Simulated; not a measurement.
# MgCd3Se4: from a guess to a relaxed structure, part 2 of 3

Where does this trial cell of MgCd3Se4 go when cell and atoms are let free?

DFT PBE, scalar-relativistic, plane waves, PAW. Earlier steps stand in the parts before.

## 3. A loose first relaxation

input.yaml reads:

```yaml
crystal:
  lattice:
    - [4.14905936, 0.0, 0.0]
    - [0.0, 4.14905936, 0.0]
    - [0.0, 0.0, 11.73531204]
  atoms:
    - { symbol: Mg, position: [0.5, 0.5, 0.0] }
    - { symbol: Cd, position: [0.0, 0.0, 0.75] }
    - { symbol: Cd, position: [0.0, 0.0, 0.25] }
    - { symbol: Cd, position: [0.5, 0.5, 0.5] }
    - { symbol: Se, position: [0.0, 0.0, 0.0] }
    - { symbol: Se, position: [0.5, 0.5, 0.25] }
    - { symbol: Se, position: [0.0, 0.0, 0.5] }
    - { symbol: Se, position: [0.5, 0.5, 0.75] }
basis:
  ecutwfc: 420
kpoints:
  mp_grid: { grid: [4, 4, 2] }
hamiltonian:
  xc: pbe
scf:
  occupations: { method: gaussian, width: 0.1 }
  lower_state_search: "off"
output:
  forces: true
  stress: true
  eigenvalues: true
relax:
  adjacent_minimum: "off"
  f_tol: 0.04
  max_steps: 70
  cell: { stress_tol: 0.4 }
```

On the command line:

```
> dft run input.yaml --threads 1 --pin off --max-ram 2560MiB --backend cpu --events-out ev --progress --plain --runs-dir out
```

Output:

```text
Warning: RAYON_NUM_THREADS=1 ignored (pool sized by the plan → 1); use --threads N
Engine: dft, aarch64-unknown-linux-gnu
Pseudopotentials: kind: paw
Pseudopotential: Mg, paw, valence charge 10, recommended cutoff 420 eV (normal), Mg.paw
Pseudopotential: Cd, paw, valence charge 20, recommended cutoff 420 eV (normal), Cd.paw
Pseudopotential: Se, paw, valence charge 16, recommended cutoff 420 eV (normal), Se.paw
Functional definition: PBE
  parameter kappa = 0.804
  parameter beta = 0.06672455060314922
  exchange = pbe_x(kappa = kappa, mu = beta*pi^2/3)
  correlation = pbe_c(beta = beta)
Crystal: 8 atoms, lattice volume = 202.020 Å³
Basis set: ecut = 420 eV, 3911 PW (Γ), exchange–correlation on 60×60×160 points (8 copies of the dense FFT grid, shifted against one another)
Bands: 81, of which v1, the nominal top of the filled ones, is band 67 counted from 1 (66 counted from 0)
Symmetry: 16 space group operations
Space group: P4/mmm (ITA 123), of the structure as read, at distance tolerance 5.9e-5 Å
k-points: 12 of 32
Non-local potential: Mg, projectors of the file, l = 0: 3, l = 1: 2, l = 2: 1
Non-local potential: Cd, projectors of the file, l = 0: 3, l = 1: 2, l = 2: 2, l = 3: 1
Non-local potential: Se, projectors of the file, l = 0: 2, l = 1: 2, l = 2: 3, l = 3: 1
PAW form: soft (Blöchl's): semilocal exchange-correlation on the pseudo side does not see the compensation charge
PAW one-centre angular grid: Mg, 110 points (default); XC on 64 Gauss nodes
PAW one-centre angular grid: Cd, 590 points (default); XC on 64 Gauss nodes
PAW one-centre angular grid: Se, 590 points (default); XC on 64 Gauss nodes
Initial density: superposition of atomic densities (neutral atoms: chi_scale 0, normalization atom), corrected by the library's trained network
Initial wavefunctions: pseudopotential atomic-orbital guess
Functional: x = pbe(κ = 0.804, μ = 0.2195149727645171), c = pbe(β = 0.06672455060314922)
SCF iter   1: F=—  HF=-48568.402559 eV  |F-HF|=—  |Δ(HF+E_count)|=         —  Δρ=9.68e-4  dr2=3.47e-3  ethr=1.77e-3  ⟨swp⟩=5.7  Hψ=3294  notcnv=0  defer=20
preconditioner: auto → LDOS  [insulator: Δε(μ)=0.300 eV  Ē_g=11.310 eV  σ=0.100 eV  W_gap=0.65  n_scr=56 (ndim 8)  ℏωp=20.6 eV  f_vac=0.036  D(μ)=2.64/eV (n_scr^D=8)  ε∞_Penn≈4.3  β→1.0]
SCF iter   2: F=—  HF=-48568.403503 eV  |F-HF|=—  |Δ(HF+E_count)|=   9.45e-4  Δρ=2.81e-4  dr2=2.81e-4  ethr=2.59e-6  ⟨swp⟩=2.0  Hψ=1538  notcnv=0  defer=28
SCF iter   3: F=—  HF=-48568.403460 eV  |F-HF|=—  |Δ(HF+E_count)|=   4.30e-5  Δρ=1.02e-4  dr2=5.20e-5  ethr=2.10e-7  ⟨swp⟩=2.0  Hψ=1645  notcnv=0  defer=28
SCF iter   4: F=—  HF=-48568.403372 eV  |F-HF|=—  |Δ(HF+E_count)|=   8.86e-5  Δρ=2.89e-5  dr2=3.14e-6  ethr=3.88e-8  ⟨swp⟩=2.0  Hψ=1461  notcnv=0  defer=28
SCF iter   5: F=—  HF=-48568.403371 eV  |F-HF|=—  |Δ(HF+E_count)|=   7.97e-7  Δρ=7.41e-6  dr2=1.05e-7  ethr=2.34e-9  ⟨swp⟩=2.0  Hψ=1518  notcnv=0  defer=28
SCF iter   6: F=-48568.403371 eV  HF=-48568.403371 eV  |F-HF|=3.09e-8  |Δ(HF+E_count)|=   2.61e-8  Δρ=2.30e-6  dr2=3.52e-8  ethr=7.46e-11  ⟨swp⟩=9.0  Hψ=4622  notcnv=0
SCF 1 converged in 6 iterations: F = -48568.403371 eV  dr2 = 3.52e-8
relax step   1: F+E_penalty+E_count = -48568.40337083 eV  Δ(F+E_penalty+E_count) = +0.000e0 eV  max|allowed force component| = 1.639e-1 eV/Å  Δτ_max = 0.0000 Å  P = -4.354 GPa  Ω = 202.020 Å³  (6 SCF iters, dr2 threshold 1.00e-7 eV, accepted)
Crystal: 8 atoms, lattice volume = 175.359 Å³
Basis set: ecut = 420 eV, 3413 PW (Γ), exchange–correlation on 60×60×160 points (8 copies of the dense FFT grid, shifted against one another)
Initial density: handed on by an earlier stage of this run
Initial wavefunctions: those handed on with the density
iter 1 solved again at ethr=5.05e-5 eV; its pass at ethr=3.10e-3 eV (dr2=6.76e-2 eV) is discarded
SCF iter   1: F=—  HF=-48568.611363 eV  |F-HF|=—  |Δ(HF+E_count)|=         —  Δρ=5.64e-3  dr2=6.74e-2  ethr=5.05e-5  ⟨swp⟩=2.0  Hψ=4871  notcnv=0
preconditioner: auto → Kerker (q_TF=auto, 2.609 Å⁻¹)  [metal: Δε(μ)=0.082 eV  Ē_g=11.975 eV  σ=0.100 eV  W_gap=0.42  n_scr=56 (ndim 8)  ℏωp=22.1 eV  f_vac=0.009  D(μ)=1.94/eV (n_scr^D=4)]
SCF iter   2: F=—  HF=-48568.593482 eV  |F-HF|=—  |Δ(HF+E_count)|=   1.79e-2  Δρ=3.36e-3  dr2=2.54e-2  ethr=5.03e-5  ⟨swp⟩=2.3  Hψ=1452  notcnv=0
SCF iter   3: F=—  HF=-48568.586473 eV  |F-HF|=—  |Δ(HF+E_count)|=   7.01e-3  Δρ=9.51e-4  dr2=4.33e-3  ethr=1.89e-5  ⟨swp⟩=2.0  Hψ=1276  notcnv=0
SCF iter   4: F=—  HF=-48568.585974 eV  |F-HF|=—  |Δ(HF+E_count)|=   4.99e-4  Δρ=4.32e-4  dr2=1.37e-3  ethr=3.23e-6  ⟨swp⟩=2.2  Hψ=1399  notcnv=0
SCF iter   5: F=—  HF=-48568.585867 eV  |F-HF|=—  |Δ(HF+E_count)|=   1.07e-4  Δρ=1.66e-4  dr2=3.63e-4  ethr=1.02e-6  ⟨swp⟩=2.0  Hψ=1622  notcnv=0
SCF iter   6: F=—  HF=-48568.585821 eV  |F-HF|=—  |Δ(HF+E_count)|=   4.59e-5  Δρ=1.11e-4  dr2=1.51e-4  ethr=2.71e-7  ⟨swp⟩=2.0  Hψ=1603  notcnv=0
SCF iter   7: F=—  HF=-48568.585794 eV  |F-HF|=—  |Δ(HF+E_count)|=   2.70e-5  Δρ=5.96e-5  dr2=4.60e-5  ethr=1.12e-7  ⟨swp⟩=2.5  Hψ=1343  notcnv=0
SCF iter   8: F=—  HF=-48568.585789 eV  |F-HF|=—  |Δ(HF+E_count)|=   4.56e-6  Δρ=3.28e-5  dr2=9.00e-6  ethr=3.43e-8  ⟨swp⟩=1.9  Hψ=1069  notcnv=0
SCF iter   9: F=—  HF=-48568.585789 eV  |F-HF|=—  |Δ(HF+E_count)|=   8.24e-7  Δρ=1.32e-5  dr2=1.43e-6  ethr=6.71e-9  ⟨swp⟩=2.0  Hψ=1740  notcnv=0
SCF iter  10: F=-48568.585788 eV  HF=-48568.585789 eV  |F-HF|=2.54e-7  |Δ(HF+E_count)|=   1.46e-7  Δρ=8.09e-6  dr2=3.90e-7  ethr=5.97e-10  ⟨swp⟩=6.2  Hψ=3793  notcnv=0
SCF 2 converged in 10 iterations: F = -48568.585788 eV  dr2 = 3.90e-7
relax step   2: F+E_penalty+E_count = -48568.58578825 eV  Δ(F+E_penalty+E_count) = -1.824e-1 eV  max|allowed force component| = 3.092e-2 eV/Å  Δτ_max = 0.0559 Å  P = +3.478 GPa  Ω = 175.359 Å³  energy of the carried Pulay correction = +5.130e-3 eV  (10 SCF iters, dr2 threshold 8.00e-7 eV, accepted)
Crystal: 8 atoms, lattice volume = 186.147 Å³
Basis set: ecut = 420 eV, 3663 PW (Γ), exchange–correlation on 60×60×160 points (8 copies of the dense FFT grid, shifted against one another)
iter 1 solved again at ethr=9.17e-6 eV; its pass at ethr=3.10e-3 eV (dr2=1.23e-2 eV) is discarded
SCF iter   1: F=—  HF=-48568.679883 eV  |F-HF|=—  |Δ(HF+E_count)|=         —  Δρ=1.96e-3  dr2=1.13e-2  ethr=9.17e-6  ⟨swp⟩=2.1  Hψ=4148  notcnv=0
preconditioner: auto → LDOS  [metal: Δε(μ)=0.067 eV  Ē_g=11.652 eV  σ=0.100 eV  W_gap=0.34  n_scr=56 (ndim 8)  ℏωp=21.4 eV  f_vac=0.028  D(μ)=2.11/eV (n_scr^D=4)  β→1.0]
SCF iter   2: F=—  HF=-48568.678736 eV  |F-HF|=—  |Δ(HF+E_count)|=   1.15e-3  Δρ=1.51e-3  dr2=7.19e-3  ethr=8.44e-6  ⟨swp⟩=2.0  Hψ=1902  notcnv=0
SCF iter   3: F=—  HF=-48568.676366 eV  |F-HF|=—  |Δ(HF+E_count)|=   2.37e-3  Δρ=4.11e-4  dr2=3.92e-4  ethr=5.37e-6  ⟨swp⟩=2.0  Hψ=1831  notcnv=0
SCF iter   4: F=—  HF=-48568.676330 eV  |F-HF|=—  |Δ(HF+E_count)|=   3.61e-5  Δρ=7.93e-5  dr2=1.24e-5  ethr=2.93e-7  ⟨swp⟩=2.0  Hψ=1878  notcnv=0
SCF iter   5: F=-48568.676328 eV  HF=-48568.676328 eV  |F-HF|=1.95e-7  |Δ(HF+E_count)|=   1.96e-6  Δρ=1.65e-5  dr2=5.56e-7  ethr=5.97e-10  ⟨swp⟩=5.7  Hψ=4788  notcnv=0
SCF 3 converged in 5 iterations: F = -48568.676328 eV  dr2 = 5.56e-7
relax step   3: F+E_penalty+E_count = -48568.67632795 eV  Δ(F+E_penalty+E_count) = -9.054e-2 eV  max|allowed force component| = 2.437e-2 eV/Å  Δτ_max = 0.0037 Å  P = -0.502 GPa  Ω = 186.147 Å³  energy of the carried Pulay correction = +2.907e-3 eV  (5 SCF iters, dr2 threshold 8.00e-7 eV, accepted)
Crystal: 8 atoms, lattice volume = 184.709 Å³
Basis set: ecut = 420 eV, 3605 PW (Γ), exchange–correlation on 60×60×160 points (8 copies of the dense FFT grid, shifted against one another)
iter 1 solved again at ethr=6.02e-7 eV; its pass at ethr=3.10e-3 eV (dr2=8.06e-4 eV) is discarded
SCF iter   1: F=—  HF=-48568.680182 eV  |F-HF|=—  |Δ(HF+E_count)|=         —  Δρ=5.10e-4  dr2=5.27e-4  ethr=6.02e-7  ⟨swp⟩=2.0  Hψ=3933  notcnv=0
preconditioner: auto → LDOS  [metal: Δε(μ)=0.084 eV  Ē_g=11.699 eV  σ=0.100 eV  W_gap=0.43  n_scr=56 (ndim 8)  ℏωp=21.5 eV  f_vac=0.023  D(μ)=1.97/eV (n_scr^D=4)  β→1.0]
SCF iter   2: F=—  HF=-48568.680113 eV  |F-HF|=—  |Δ(HF+E_count)|=   6.87e-5  Δρ=3.21e-4  dr2=2.54e-4  ethr=3.93e-7  ⟨swp⟩=2.0  Hψ=1743  notcnv=0
SCF iter   3: F=—  HF=-48568.680029 eV  |F-HF|=—  |Δ(HF+E_count)|=   8.43e-5  Δρ=7.46e-5  dr2=1.31e-5  ethr=1.90e-7  ⟨swp⟩=2.0  Hψ=1729  notcnv=0
SCF iter   4: F=-48568.680025 eV  HF=-48568.680026 eV  |F-HF|=6.03e-7  |Δ(HF+E_count)|=   3.51e-6  Δρ=1.98e-5  dr2=7.77e-7  ethr=5.97e-10  ⟨swp⟩=4.2  Hψ=4421  notcnv=0
SCF 4 converged in 4 iterations: F = -48568.680025 eV  dr2 = 7.77e-7
relax step   4: F+E_penalty+E_count = -48568.68002491 eV  Δ(F+E_penalty+E_count) = -3.697e-3 eV  max|allowed force component| = 1.006e-2 eV/Å  Δτ_max = 0.0060 Å  P = -0.046 GPa  Ω = 184.709 Å³  energy of the carried Pulay correction = +3.191e-3 eV  (4 SCF iters, dr2 threshold 8.00e-7 eV, accepted)
Basis set: ecut = 420 eV, 3605 PW (Γ), exchange–correlation on 54×54×160 points (8 copies of the dense FFT grid, shifted against one another)
Initial wavefunctions: pseudopotential atomic-orbital guess (no wavefunctions were taken with the density)
iter 1 solved again at ethr=5.23e-8 eV; its pass at ethr=3.10e-3 eV (dr2=7.01e-5 eV) is discarded
SCF iter   1: F=—  HF=-48568.676763 eV  |F-HF|=—  |Δ(HF+E_count)|=         —  Δρ=1.62e-4  dr2=8.34e-6  ethr=5.23e-8  ⟨swp⟩=3.2  Hψ=5641  notcnv=0
preconditioner: auto → LDOS  [metal: Δε(μ)=0.080 eV  Ē_g=11.698 eV  σ=0.100 eV  W_gap=0.41  n_scr=56 (ndim 8)  ℏωp=21.5 eV  f_vac=0.023  D(μ)=2.00/eV (n_scr^D=4)  β→1.0]
SCF iter   2: F=—  HF=-48568.676699 eV  |F-HF|=—  |Δ(HF+E_count)|=   6.40e-5  Δρ=6.99e-5  dr2=5.90e-6  ethr=6.23e-9  ⟨swp⟩=2.0  Hψ=1778  notcnv=0
SCF iter   3: F=—  HF=-48568.676696 eV  |F-HF|=—  |Δ(HF+E_count)|=   2.55e-6  Δρ=1.89e-5  dr2=8.90e-7  ethr=4.40e-9  ⟨swp⟩=2.0  Hψ=1778  notcnv=0
SCF iter   4: F=—  HF=-48568.676696 eV  |F-HF|=—  |Δ(HF+E_count)|=   2.66e-7  Δρ=5.06e-6  dr2=8.15e-8  ethr=6.64e-10  ⟨swp⟩=2.0  Hψ=1777  notcnv=0
SCF iter   5: F=-48568.676696 eV  HF=-48568.676696 eV  |F-HF|=1.21e-9  |Δ(HF+E_count)|=   1.92e-8  Δρ=1.16e-6  dr2=1.95e-9  ethr=3.82e-12  ⟨swp⟩=3.2  Hψ=3740  notcnv=0
SCF 5 converged in 5 iterations: F = -48568.676696 eV  dr2 = 1.95e-9
relax step   5: F+E_penalty+E_count = -48568.67669603 eV  Δ(F+E_penalty+E_count) = +3.329e-3 eV  max|allowed force component| = 1.013e-2 eV/Å  Δτ_max = 0.0000 Å  P = -0.046 GPa  Ω = 184.709 Å³  stress off target by 2.37e-1 GPa  SCF on the basis re-selected at this cell (its energy is not comparable with the rows above)  (5 SCF iters)
basis re-selected at this cell: Δ(F+E_penalty+E_count) = +3.329e-3 eV, ΔP = +0.001 GPa vs the last step (what re-selecting the basis moved, of the pressure what is left beyond the Pulay correction that the steps carried, after the strain that the cell walked since its last selection, with what the two solves' SCF thresholds leave and, on support functions, any second-order correction that the steps lacked; it is no measure of the basis error at this ecutwfc). The dense FFT grid was sized anew with the basis: this SCF ran on 27×27×80 points, the steps before it on 30×30×80, so part of this shift can come from that change (see relax.cell in the input reference). This SCF's stress stands 2.37e-1 GPa from its target on what of the cell is left free (relax.cell.stress_tol is 4.00e-1 GPa) and its largest allowed force component is 1.01e-2 eV/Å (relax.f_tol is 4.00e-2 eV/Å): within both
SCF converged after 5 iterations
Free energy (F): -48568.676696 eV
Harris-Foulkes:  -48568.676696 eV  (|F-HF|=1.21e-9)
Internal energy: -48568.666696 eV  (E = F + TS)
E sigma→0 (E₀):  -48568.671696 eV
Entropy (-TS):   -0.010000 eV (-1.250 meV/atom)
Fermi energy:    9.495328 eV
--- Per-component energies (eV) ---
  E_band       = -3139.769238
  E_kinetic    = 2065.288224
  E_local      = -20992.349291  (includes V_loc(G=0)·N_el)
  E_nonlocal   = -2186.276509
  E_hartree    = 9923.017190
  E_xc         = -976.202888
  E_vxc        = -1095.342180  (∫ρ·V_xc dr)
  E_paw        = -20189.992467  (= ΣΔE_a)
  E_vpaw       = -777.124396  (= ΣTr[D̂ρ^β])
  E_aug_tail   = -0.002178  (compensation charges beyond the density's cutoff)
  E_ewald      = -16212.148778
  E_smearing   = -0.010000  (= −TS)
  E_closure    = -0.000000  (closes the sum)
  Σ components = -48568.676696   (vs F -48568.676696, Δ=0.00e0)
--- Forces (eV/Å), atoms counted from 1 ---
  atom   1  Mg     0.00000000     0.00000000     0.00000000
  atom   2  Cd    -0.00000000     0.00000000     0.01013247
  atom   3  Cd     0.00000000     0.00000000    -0.01013247
  atom   4  Cd    -0.00000000     0.00000000     0.00000000
  atom   5  Se     0.00000000     0.00000000     0.00000000
  atom   6  Se     0.00000000     0.00000000    -0.00217603
  atom   7  Se    -0.00000000     0.00000000     0.00000000
  atom   8  Se    -0.00000000     0.00000000     0.00217603
  max |Σ_I F_I| component: 7.53e-28 eV/Å
--- Stress (GPa, compression-positive) ---
        0.049708       0.000000      -0.000000
        0.000000       0.049708      -0.000000
       -0.000000      -0.000000      -0.236643
  P = ⅓ Tr σ = -0.0457 GPa (-0.457 kbar)
--- Band table (eV; the first three rows and the last of 12) ---
  k-point 0: bands = ["-92.5591", "-92.4208", "-92.4208", "-66.4060", "-53.6306", "-53.6306", "-53.6305", "-53.4942", "-53.4942", "-53.4892", "-53.4892", "-53.4892", "-53.4892", "-37.3548", "-37.3475", "-37.3475", "-37.3387", "-37.3358", "-37.2090", "-37.2090", "-37.2063", "-37.2063", "-37.1918", "-37.1918", "-37.1918", "-37.1918", "-37.1910", "-37.1910", "-37.0925", "-37.0733", "-37.0733", "-37.0317", "-37.0279", "-33.1616", "-33.1616", "-33.1539", "-3.4717", "-2.9880", "-2.9783", "-2.5047", "1.3897", "1.4560", "1.4656", "1.4740", "1.5233", "1.5233", "1.5429", "1.5527", "1.6228", "1.6283", "1.6721", "1.6721", "1.7181", "1.7181", "2.0750", "5.3189", "6.5096", "6.5414", "7.3975", "7.3975", "8.0898", "8.0898", "8.1721", "8.1721", "8.8656", "8.9528", "8.9528", "9.2635", "10.0104", "12.0851", "12.4940", "14.1291", "15.4262", "15.6328", "15.6865", "15.8875", "17.6163", "17.6163", "17.9284", "18.0956", "18.0956"]
  k-point 1: bands = ["-92.5591", "-92.4208", "-92.4208", "-66.4060", "-53.6306", "-53.6306", "-53.6305", "-53.4942", "-53.4942", "-53.4892", "-53.4892", "-53.4892", "-53.4892", "-37.3548", "-37.3475", "-37.3475", "-37.3387", "-37.3358", "-37.2090", "-37.2090", "-37.2063", "-37.2063", "-37.1918", "-37.1918", "-37.1918", "-37.1918", "-37.1911", "-37.1910", "-37.0925", "-37.0733", "-37.0733", "-37.0317", "-37.0279", "-33.1616", "-33.1616", "-33.1539", "-3.3721", "-3.2606", "-2.7961", "-2.5113", "1.3897", "1.4370", "1.4740", "1.5222", "1.5222", "1.5425", "1.5531", "1.6227", "1.6285", "1.6805", "1.6805", "1.7027", "1.7106", "1.7106", "1.7999", "5.6334", "5.8645", "7.5258", "7.5595", "7.5595", "7.6630", "7.6630", "7.6903", "8.5686", "8.5686", "8.8220", "8.8220", "9.8544", "10.4243", "11.5786", "12.1415", "14.1503", "15.1667", "16.4400", "16.6583", "16.6685", "16.9809", "17.4416", "17.4416", "17.7862", "17.7862"]
  k-point 2: bands = ["-92.5591", "-92.4208", "-92.4208", "-66.4060", "-53.6308", "-53.6306", "-53.6305", "-53.4942", "-53.4942", "-53.4894", "-53.4894", "-53.4892", "-53.4892", "-37.3548", "-37.3475", "-37.3475", "-37.3387", "-37.3357", "-37.2090", "-37.2090", "-37.2062", "-37.2062", "-37.1918", "-37.1918", "-37.1918", "-37.1918", "-37.1910", "-37.1910", "-37.0925", "-37.0733", "-37.0733", "-37.0318", "-37.0278", "-33.1621", "-33.1615", "-33.1538", "-3.1883", "-2.7845", "-2.7705", "-2.4410", "1.3476", "1.3849", "1.3875", "1.4431", "1.4590", "1.4833", "1.5063", "1.5679", "1.5860", "1.6088", "1.6395", "1.6515", "1.6927", "1.7120", "1.9212", "5.1852", "5.3887", "5.8365", "5.9916", "6.8560", "7.9812", "8.3732", "8.5371", "8.5803", "8.6822", "8.9141", "9.2334", "11.1291", "12.2214", "12.9285", "13.2865", "14.2990", "14.3410", "15.5825", "16.0259", "16.1406", "16.2933", "16.3234", "16.4851", "16.5396", "16.5574"]
  k-point 11: bands = ["-92.5591", "-92.4208", "-92.4208", "-66.4060", "-53.6310", "-53.6310", "-53.6305", "-53.4941", "-53.4941", "-53.4896", "-53.4896", "-53.4896", "-53.4896", "-37.3547", "-37.3476", "-37.3476", "-37.3388", "-37.3354", "-37.2091", "-37.2091", "-37.2059", "-37.2059", "-37.1919", "-37.1919", "-37.1919", "-37.1919", "-37.1909", "-37.1908", "-37.0924", "-37.0734", "-37.0734", "-37.0318", "-37.0275", "-33.1624", "-33.1624", "-33.1538", "-2.7269", "-2.5972", "-2.5561", "-2.2581", "1.4291", "1.4291", "1.4731", "1.5400", "1.6134", "1.6134", "1.6508", "1.6520", "1.6744", "1.6744", "1.7953", "1.7953", "2.0964", "2.1545", "2.2001", "5.5405", "5.5405", "5.6490", "5.6490", "6.6981", "6.7303", "6.7628", "6.9444", "6.9444", "7.0160", "7.2350", "7.2350", "10.4955", "10.6315", "10.7108", "11.8247", "14.9423", "14.9423", "15.4847", "15.4847", "17.3177", "17.8467", "17.8887", "18.1883", "18.4318", "18.4318"]
--- Relaxed structure (4 steps of the walk, 4 accepted, 1 SCFs on fresh bases) ---
  F+E_penalty+E_count = -48568.67669603 eV   max|allowed force component| = 1.013e-2 eV/Å   (the final SCF, on the basis selected at the relaxed cell)
  cell:  # Å, volume = 184.7094 Å³
    - [4.03854000809271, 1.2256543112507562e-33, 0.0]
    - [1.2256543112507562e-33, 4.03854000809271, 0.0]
    - [0.0, 0.0, 11.325052889167154]
  atoms:
    - { symbol: Mg, position: [0.5, 0.5, 6.467160976657364e-20] }
    - { symbol: Cd, position: [-2.3948690258075258e-35, 1.102098723576396e-35, 0.7511651194155781] }
    - { symbol: Cd, position: [-2.4220673490628816e-35, -5.8363068652117636e-37, 0.24883488058442213] }
    - { symbol: Cd, position: [0.5, 0.5, 0.5000000000000001] }
    - { symbol: Se, position: [-3.323295122763785e-36, -6.70325341897623e-36, 6.467160976657364e-20] }
    - { symbol: Se, position: [0.5, 0.5, 0.24504344094592517] }
    - { symbol: Se, position: [-3.232634045245933e-36, -6.612592341458376e-36, 0.5000000000000001] }
    - { symbol: Se, position: [0.5, 0.5, 0.754956559054075] }
```

Wall time 54 s (1 thread of Arm Neoverse V2, shared host); peak memory 0.52 GiB.

Relaxation path:

| step | E - E(step 1) (eV/cell) | largest force component (eV/Å) | pressure (GPa) | volume (Å³) |
| --- | --- | --- | --- | --- |
| 1 | 0.0000 | 0.1639 | -4.35 | 202.02 |
| 2 | -0.1824 | 0.0309 | 3.48 | 175.36 |
| 3 | -0.2730 | 0.0244 | -0.50 | 186.15 |
| 4 | -0.2767 | 0.0101 | -0.05 | 184.71 |
| 5 | -0.2733 | 0.0101 | -0.05 | 184.71 |

Step 1 is the start. Step 5 repeats the geometry before it on a plane-wave basis chosen anew for that cell, so its energy need not be comparable with the rows above.

|  | before | after | change |
| --- | --- | --- | --- |
| a (Å) | 4.149 | 4.039 | -2.7 % |
| b (Å) | 4.149 | 4.039 | -2.7 % |
| c (Å) | 11.735 | 11.325 | -3.5 % |
| volume (Å³/atom) | 25.25 | 23.09 | -8.6 % |
| shortest distance (Å) | 2.934 | 2.775 | -5.4 % |
| space group (0.01 Å) | P4/mmm | P4/mmm | same |

The run keeps the 16 symmetry operations of the start, so it could not have lowered the symmetry.

(Continued in part 3 of 3.)
